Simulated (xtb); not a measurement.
# CH6BNP (SMILES [CH2]NBP) at GFN2-xTB

What is the vertical doublet–quartet gap of CH6BNP at GFN2-xTB? 

The results are computed with xtb 6.7.1.

18 further runs of the same task are left out: 18 set aside as unsound or not needed.

## (1) The system as given

The species is CH6BNP (10 atoms), meant as a doublet with charge 0. As SMILES, `[CH2]NBP`. Geometry: relaxed at GFN2-xTB. This is one conformer, not always the lowest.

Bond lengths: C1–N2 1.349 Å, N2–B3 1.408 Å, B3–P4 1.899 Å, C1–H5 1.072 Å, C1–H6 1.071 Å, N2–H7 1.015 Å, B3–H8 1.170 Å, P4–H9 1.382 Å, P4–H10 1.388 Å. Some angles: C1–N2–B3 128.8°, N2–B3–P4 118.4°, C1–N2–H7 113.2°, B3–N2–H7 118.0°, N2–C1–H5 120.4°, N2–C1–H6 118.8°, N2–B3–H8 119.6°, P4–B3–H8 121.7°, B3–P4–H9 98.6°, B3–P4–H10 98.6°.

## (2) Energy and gradient at GFN2-xTB

coord reads:

```
$coord
     -2.473405832739     -0.470863058473     -2.663228821958  c
     -0.353170915431     -0.133320178092     -1.288566449860  n
      0.048244707962     -0.603767496818      1.298468614753  b
      3.325558931378     -0.034128453811      2.646863793718  p
     -2.509801957899      0.023867240954     -4.627296772326  h
     -4.117391972118     -1.223144131425     -1.753231206644  h
      1.108702317318      0.567617036054     -2.312533447750  h
     -1.563672779083     -1.517185516417      2.505247717939  h
      2.635185286268      1.213393144622      4.835809152917  h
      3.899714419823      2.177512516145      1.358467419210  h
$end
```

Started as:

```sh
$ xtb --gfn 2 --grad --uhf 1 --parallel 1 -- coord > out.txt 2> xtb.err
```

What it wrote:

```text
* xtb version 6.7.1
[...]
          :  # basis functions                  28          :
[...]
          :  # electrons                        23          :
[...]
          :  Hamiltonian                  GFN2-xTB          :
[...]
          :  net charge                          0          :
          :  unpaired electrons                  1          :
[...]
   *** convergence criteria satisfied after 12 iterations ***
[...]
         ::                     SUMMARY                     ::
         :::::::::::::::::::::::::::::::::::::::::::::::::::::
         :: total energy             -11.819739677387 Eh    ::
         :: gradient norm              0.000714463899 Eh/a0 ::
         :: HOMO-LUMO gap              2.803233312695 eV    ::
         ::.................................................::
         :: SCC energy               -11.958858639401 Eh    ::
         :: -> isotropic ES            0.026432953915 Eh    ::
         :: -> anisotropic ES          0.003382718112 Eh    ::
         :: -> anisotropic XC          0.007674216086 Eh    ::
         :: -> dispersion             -0.004955302796 Eh    ::
         :: repulsion energy           0.139118962014 Eh    ::
         :: add. restraining           0.000000000000 Eh    ::
         :: total charge              -0.000000000000 e     ::
         :::::::::::::::::::::::::::::::::::::::::::::::::::::
[...]
        12        1.0000           -0.3025146              -8.2318 (HOMO)
        13                         -0.1994977              -5.4286 (LUMO)
[...]
     #   Z          covCN         q      C6AA      α(0)
     1   6          2.770    -0.074    29.828     8.945
     2   7          2.633    -0.142    24.079     7.288
     3   5          2.740     0.231    17.909     7.086
     4  15          2.931    -0.243   171.561    23.533
     5   1          0.926     0.038     2.476     2.460
     6   1          0.926     0.048     2.341     2.393
     7   1          0.860     0.173     1.257     1.756
     8   1          0.939    -0.096     5.419     3.639
     9   1          0.977     0.041     2.422     2.432
    10   1          0.977     0.023     2.680     2.558
[...]
molecular dipole:
                 x           y           z       tot (Debye)
 q only:       -0.316       0.208      -0.630
   full:       -0.455       0.464      -0.854       2.727
molecular quadrupole (traceless):
[...]
          | TOTAL ENERGY              -11.819739677387 Eh   |
          | GRADIENT NORM               0.000714463899 Eh/α |
          | HOMO-LUMO GAP               2.803233312695 eV   |
           -------------------------------------------------
[...]
```

Standard error:

```text
normal termination of xtb
```

It took 0.021 s on 1 thread of Arm Neoverse V1, shared host.

## (3) The quartet

start.xyz reads:

```xyz
10

C     -1.30887000    -0.24917000    -1.40932000
N     -0.18689000    -0.07055000    -0.68188000
B      0.02553000    -0.31950000     0.68712000
P      1.75981000    -0.01806000     1.40066000
H     -1.32813000     0.01263000    -2.44866000
H     -2.17883000    -0.64726000    -0.92777000
H      0.58670000     0.30037000    -1.22374000
H     -0.82746000    -0.80286000     1.32572000
H      1.39448000     0.64210000     2.55900000
H      2.06364000     1.15229000     0.71887000
```

Started as:

```sh
$ xtb --gfn 2 --grad -u 3 -- start.xyz > xtb.out 2> xtb.err
```

What it wrote:

```text
* xtb version 6.7.1
[...]
          :  # basis functions                  28          :
[...]
          :  # electrons                        23          :
[...]
          :  Hamiltonian                  GFN2-xTB          :
[...]
          :  net charge                          0          :
          :  unpaired electrons                  3          :
[...]
   *** convergence criteria satisfied after 23 iterations ***
[...]
         ::                     SUMMARY                     ::
         :::::::::::::::::::::::::::::::::::::::::::::::::::::
         :: total energy             -11.634593535213 Eh    ::
         :: gradient norm              0.079774847332 Eh/a0 ::
         :: HOMO-LUMO gap              0.085052752386 eV    ::
         ::.................................................::
         :: SCC energy               -11.773712497231 Eh    ::
         :: -> isotropic ES            0.028481621846 Eh    ::
         :: -> anisotropic ES          0.002358591316 Eh    ::
         :: -> anisotropic XC          0.006600136495 Eh    ::
         :: -> dispersion             -0.004892983696 Eh    ::
         :: repulsion energy           0.139118962018 Eh    ::
         :: add. restraining           0.000000000000 Eh    ::
         :: total charge              -0.000000000000 e     ::
         :::::::::::::::::::::::::::::::::::::::::::::::::::::
[...]
        13        0.8382           -0.1949662              -5.3053 (HOMO)
        14        0.1618           -0.1918406              -5.2202 (LUMO)
[...]
     #   Z          covCN         q      C6AA      α(0)
     1   6          2.770    -0.081    29.998     8.970
     2   7          2.633    -0.179    24.874     7.407
     3   5          2.740     0.205    18.284     7.160
     4  15          2.931    -0.206   169.781    23.411
     5   1          0.926     0.031     2.574     2.509
     6   1          0.926     0.036     2.498     2.472
     7   1          0.860     0.162     1.320     1.800
     8   1          0.939    -0.065     4.463     3.303
     9   1          0.977     0.056     2.236     2.336
    10   1          0.977     0.039     2.455     2.448
[...]
molecular dipole:
                 x           y           z       tot (Debye)
 q only:       -0.057       0.245      -0.252
   full:        0.069       0.494      -0.380       1.594
molecular quadrupole (traceless):
[...]
          | TOTAL ENERGY              -11.634593535213 Eh   |
          | GRADIENT NORM               0.079774847332 Eh/α |
          | HOMO-LUMO GAP               0.085052752386 eV   |
           -------------------------------------------------
[...]
```

Standard error:

```text
normal termination of xtb
```

Run time: 0.025 s. Hardware: 1 thread of Arm Neoverse V1, shared host.

## (4) Results

Level: GFN2-xTB.

| quantity | value |
| --- | --- |
| doublet: total energy | -11.81974 Eh |
| doublet: dipole moment | 2.73 D |
| doublet: HOMO energy (partly filled) | -8.23 eV |
| doublet: LUMO energy | -5.43 eV |
| doublet: dispersion energy | -13.01 kJ/mol |
| doublet: largest force on an atom | 0.017 eV/Å |
| doublet: mean polarisability (D4 model) | 62.1 bohr³ |
| quartet: total energy | -11.63459 Eh |
| quartet: dipole moment | 1.59 D |
| quartet: HOMO energy (partly filled) | -5.31 eV |
| quartet: LUMO energy | -5.22 eV |
| quartet: dispersion energy | -12.85 kJ/mol |
| quartet: largest force on an atom | 2.148 eV/Å |
| quartet: mean polarisability (D4 model) | 61.8 bohr³ |
| vertical energy of the quartet above the doublet | 5.038 eV |

In words: The method runs without spin polarisation, so open shells lack the exchange term that lowers high spin: such gaps come out too high and can have the wrong sign. At this shape the quartet lies 5.04 eV (486 kJ/mol) above the doublet. Mulliken charges (quartet) run from -0.21 on P4 to +0.20 on B3.
